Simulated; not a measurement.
# Se²⁺ in [Ar] 3d10 4s1.75 4p2 4f0.25: an all-electron calculation

Aim: the levels, the sizes of the orbitals and the parts of the energy of the selenium ion Se2+.

Method: Dirac Kohn-Sham, LDA (Slater exchange, Perdew-Wang correlation), spin-unpolarised, spherical densities, point nucleus; open shells fill j = l - 1/2 first. Code: a radial shooting solver on a logarithmic mesh, Libxc functionals.

## 1. The atom as given

* element: selenium (Z = 34)
* charge: +2
* electrons: 32
* configuration: [Ar] 3d10 4s1.75 4p2 4f0.25

In the logs a row gives level, spin channel, occupation and eigenvalue; Etot, Ekin, Encl (electron-nucleus), Eh (Hartree) and Exc are energies, all in hartree; err is the last residual, it the number of iterations.

## 2. The run

Input:

```text
Z 34
configuration [Ar] 3d10 4s1.75 4p2 4f0.25
relativity Dirac
functional lda,pw
spin unpolarised
j_filling energy
nucleus point
c 137.035999084
```

Standard output:

```text
1s1/2   1   2.0000        -459.55477165
2s1/2   1   2.0000         -59.87486295
2p1/2   1   2.0000         -53.86385582
2p3/2   1   4.0000         -52.33205479
3s1/2   1   2.0000          -8.73585469
3p1/2   1   2.0000          -6.67904859
3p3/2   1   4.0000          -6.46256855
3d3/2   1   4.0000          -2.90111071
3d5/2   1   6.0000          -2.86801309
4s1/2   1   1.7500          -1.45889505
4p1/2   1   2.0000          -1.01738302
4p3/2   1   0.0000          -0.99722474
4f5/2   1   0.2500          -0.18856690
4f7/2   1   0.0000          -0.18856327
Etot -2425.490095977964
Ekin 2482.8835893331134
Encl -5831.159806219748
Eh 1006.7212517046153
Exc -83.93513079594466
err 2.3647293475011574e-09
it 14
```

## 3. Orbitals and density

From the orbitals of this run (lengths in bohr):

```
level  occupation  energy (eV)      <r>  outermost maximum (interpolated)  90 % within  nodes
1s1/2           2     -12505.1  0.04414                            0.0288       0.0789      0
2s1/2           2      -1629.3   0.1960                             0.165        0.303      1
2p1/2           2      -1465.7   0.1686                             0.130        0.276      0
2p3/2           4      -1424.0   0.1724                             0.133        0.281      0
3s1/2           2      -237.71   0.5749                             0.503        0.858      2
3p1/2           2      -181.75   0.5827                             0.495        0.893      1
3p3/2           4      -175.86   0.5934                             0.503        0.909      1
3d3/2           4      -78.943   0.6257                             0.449         1.04      0
3d5/2           6      -78.043   0.6300                             0.452         1.05      0
4s1/2        1.75      -39.699    1.674                              1.46         2.46      3
4p1/2           2      -27.684    1.934                              1.65         2.88      2
4p3/2           0      -27.136    1.964                              1.68         2.93      2
4f5/2        0.25       -5.131    6.501                              5.86         9.57      0
4f7/2           0       -5.131    6.501                              5.86         9.57      0
```

Radial density 4πr²ρ:

| r (bohr) | 4πr²ρ (e/bohr) |
| --- | --- |
| 0.00200 | 1.432 |
| 0.00316 | 3.202 |
| 0.00499 | 6.843 |
| 0.00787 | 13.62 |
| 0.0124 | 24.23 |
| 0.0196 | 36.28 |
| 0.0309 | 42.19 |
| 0.0488 | 37.22 |
| 0.0769 | 35.87 |
| 0.121 | 48.15 |
| 0.190 | 41.33 |
| 0.300 | 26.34 |
| 0.473 | 32.82 |
| 0.746 | 18.31 |
| 1.18 | 5.067 |
| 1.86 | 2.431 |
| 2.93 | 0.4970 |
| 4.62 | 0.05185 |
| 7.29 | 0.03688 |

Radial Coulomb (F) and exchange (G) integrals, eV:

| integral | shells | value |
| --- | --- | --- |
| F0 | 4f5/2, 4f5/2 | 3.773 |
| F2 | 4f5/2, 4f5/2 | 2.026 |
| F4 | 4f5/2, 4f5/2 | 1.332 |
| F6 | 4f5/2, 4f5/2 | 0.978 |
| F0 | 4f5/2, 4p1/2 | 4.794 |
| F2 | 4f5/2, 4p1/2 | 0.925 |
| G2 | 4f5/2, 4p1/2 | 0.355 |
| G4 | 4f5/2, 4p1/2 | 0.231 |
| F0 | 4f5/2, 4s1/2 | 4.810 |
| G3 | 4f5/2, 4s1/2 | 0.172 |

X-ray form factor f at sin θ/λ (1/Å): 0.05: 31.44, 0.15: 28.64, 0.25: 25.08, 0.4: 20.34, 0.6: 15.22, 1: 8.84, 1.5: 6.07.

## 4. Summary of results

```
                        quantity                   value
                    total energy     -2425.49010 hartree
exchange-correlation share of it                  3.46 %
                            −T/E                  1.0237
          highest occupied level        4f5/2, -5.131 eV
    most extended occupied level  4f5/2, <r> = 6.50 bohr
 radius at density 0.001 e/bohr³               3.57 bohr
    maxima of the radial density                       3
```

What this shows: The radial density shows 3 maxima for 4 occupied principal shells; where shells overlap, one shows as a shoulder or not at all. Relativity lifts −T/E to 1.024. This is not the tabulated ground configuration, so its levels and sizes aren't those of the ground state, and no measured value stands beside it.

Cost: the run behind this took 0.11 s of wall time on one thread (processor not recorded).
